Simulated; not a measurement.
**CaAl4O: what a guessed cell relaxes into**

Aim: relax a trial structure of CaAl4O and see where it ends.

Program: an electronic-structure code. Level of theory: DFT PBE, scalar-relativistic, plane waves, PAW. These are calculated values, not measurements.

**1. The structure to begin with**

The structure is cubic, space group Fd-3m (No. 227). The conventional cell has a = 9.114 Å, b = 9.114 Å, c = 9.114 Å, α = 90.00°, β = 90.00°, γ = 90.00°. Around Ca (site symmetry -43m) lie 4 Al at 1.97 Å. Al (site symmetry -3m) has 2 Ca at 1.97 Å in its first shell of neighbours. Al (site symmetry -3m) has 2 O at 1.97 Å in its first shell of neighbours. Around O (site symmetry -43m) lie 4 Al at 1.97 Å.

Coordinates:

```xyz
12
Lattice="0.0000 4.5570 4.5570 4.5570 0.0000 4.5570 4.5570 4.5570 0.0000" Properties=species:S:1:pos:R:3 pbc="T T T"
Ca    6.8356    6.8356    6.8356
Ca    4.5570    4.5570    4.5570
Al    5.6963    5.6963    5.6963
Al    3.4178    3.4178    5.6963
Al    3.4178    5.6963    3.4178
Al    5.6963    3.4178    3.4178
Al    1.1393    1.1393    1.1393
Al    3.4178    3.4178    1.1393
Al    3.4178    1.1393    3.4178
Al    1.1393    3.4178    3.4178
O     0.0000    0.0000    0.0000
O     2.2785    2.2785    2.2785
```

The cell is invented: random cell by space group and Wyckoff sites (Fd-3m, No. 227). Its size is a rough estimate.

**2. Probe: one point on a coarse mesh**

Input file input.yaml:

```yaml
crystal:
  lattice:
    - [0.0, 4.55704998, 4.55704998]
    - [4.55704998, 0.0, 4.55704998]
    - [4.55704998, 4.55704998, 0.0]
  atoms:
    - { symbol: Ca, position: [0.75, 0.75, 0.75] }
    - { symbol: Ca, position: [0.5, 0.5, 0.5] }
    - { symbol: Al, position: [0.625, 0.625, 0.625] }
    - { symbol: Al, position: [0.625, 0.625, 0.125] }
    - { symbol: Al, position: [0.625, 0.125, 0.625] }
    - { symbol: Al, position: [0.125, 0.625, 0.625] }
    - { symbol: Al, position: [0.125, 0.125, 0.125] }
    - { symbol: Al, position: [0.125, 0.125, 0.625] }
    - { symbol: Al, position: [0.125, 0.625, 0.125] }
    - { symbol: Al, position: [0.625, 0.125, 0.125] }
    - { symbol: O, position: [0.0, 0.0, 0.0] }
    - { symbol: O, position: [0.25, 0.25, 0.25] }
basis:
  ecutwfc: 420
kpoints:
  mp_grid: { grid: [4, 4, 4] }
hamiltonian:
  xc: pbe
scf:
  occupations: { method: gaussian, width: 0.1 }
  lower_state_search: "off"
output:
  forces: true
  stress: true
  eigenvalues: true
```

Command:

```bash
dft run input.yaml --threads 1 --pin off --max-ram 2560MiB --backend cpu --events-out ev --progress --plain --runs-dir out
```

The program printed, shortened:

```text
[...]
SCF converged after 8 iterations
Free energy (F): -9041.153921 eV
[...]
E sigma→0 (E₀):  -9041.144722 eV
Entropy (-TS):   -0.018397 eV (-1.533 meV/atom)
Fermi energy:    8.784938 eV
[...]
--- Forces (eV/Å), atoms counted from 1 ---
  atom   1  Ca    -0.00000000    -0.00000000     0.00000000
  atom   2  Ca     0.00000000     0.00000000     0.00000000
  atom   3  Al    -0.00000000     0.00000000     0.00000000
  atom   4  Al     0.00000000    -0.00000000    -0.00000000
  atom   5  Al     0.00000000    -0.00000000     0.00000000
  atom   6  Al    -0.00000000     0.00000000     0.00000000
  atom   7  Al    -0.00000000     0.00000000     0.00000000
  atom   8  Al    -0.00000000     0.00000000     0.00000000
[...]
--- Stress (GPa, compression-positive) ---
       23.274472       0.000000       0.000000
       -0.000000      23.274472      -0.000000
       -0.000000       0.000000      23.274472
  P = ⅓ Tr σ = 23.2745 GPa (232.745 kbar)
--- Band table (eV; the first three rows and the last of 8) ---
[...]
```

It took 9 s on 1 thread of Intel Xeon at 2.50GHz (Skylake/Cascade Lake), shared host; peak memory 0.43 GiB.

Read-out: pressure 23.3 GPa, largest force 0.00 eV/Å, gap on this mesh none (metal). A guess like this is first relaxed loosely on the coarse mesh.

**3. Spin check on a coarse mesh**

input.yaml, as its differences from that of step 2:

```diff
@@ -16,4 +16,4 @@
     - { symbol: Al, position: [0.625, 0.125, 0.125] }
-    - { symbol: O, position: [0.0, 0.0, 0.0] }
-    - { symbol: O, position: [0.25, 0.25, 0.25] }
+    - { symbol: O, position: [0.0, 0.0, 0.0], spin: 1.0 }
+    - { symbol: O, position: [0.25, 0.25, 0.25], spin: 1.0 }
 basis:
@@ -31 +31,4 @@
   eigenvalues: true
+  populations: true
+magnetization:
+  spin_polarized: true
```

Command:

```bash
dft run input.yaml --threads 1 --pin off --max-ram 2560MiB --backend cpu --events-out ev --progress --plain --runs-dir out
```

The program printed, shortened:

```text
[...]
SCF converged after 15 iterations
Magnetization: -0.0000 μB (28.0000 up, 28.0000 down)
Absolute magnetization: 0.0000 μB (∫|ρ↑−ρ↓|, with the PAW one-centre terms)
Spin contamination: 0.0000 ħ² per cell (⟨S²⟩ above its minimum at these occupations)
[...]
Free energy (F): -9041.153921 eV
[...]
E sigma→0 (E₀):  -9041.144722 eV
Entropy (-TS):   -0.018398 eV (-1.533 meV/atom)
Fermi energy:    8.784928 eV
[...]
  site symbol       q [e]    m [muB]
     0     Ca      8.0153    -0.0000
     1     Ca      8.0153    -0.0000
     2     Al      3.5725    -0.0000
     3     Al      3.5725    -0.0000
     4     Al      3.5725    -0.0000
     5     Al      3.5725    -0.0000
     6     Al      2.3544     0.0000
     7     Al      2.3544     0.0000
     8     Al      2.3544     0.0000
     9     Al      2.3544     0.0000
    10      O      6.7684     0.0000
    11      O      6.7684     0.0000
  spilling = 0.048665 (of n_electrons = 56.000000)
```

Run time: 34 s. Hardware: 1 thread of Intel Xeon at 2.50GHz (Skylake/Cascade Lake), shared host; peak memory 0.52 GiB.

By site:

```
atom  Löwdin electrons
 Ca1              8.02
 Ca2              8.02
 Al3              3.57
 Al4              3.57
 Al5              3.57
 Al6              3.57
 Al7              2.35
 Al8              2.35
 Al9              2.35
Al10              2.35
 O11              6.77
 O12              6.77
```

The Löwdin counts miss 2.73 of the 56 electrons, which the atomic orbitals do not span, so they are no charges.

The same cell is solved with trial moments on O. The largest site moment that stays is 0.00 μB and the cell's total 0.00 μB. The workflow keeps spin only above 0.25 μB on a site, so the next run goes without spin.

(Continued in part 2 of 4.)
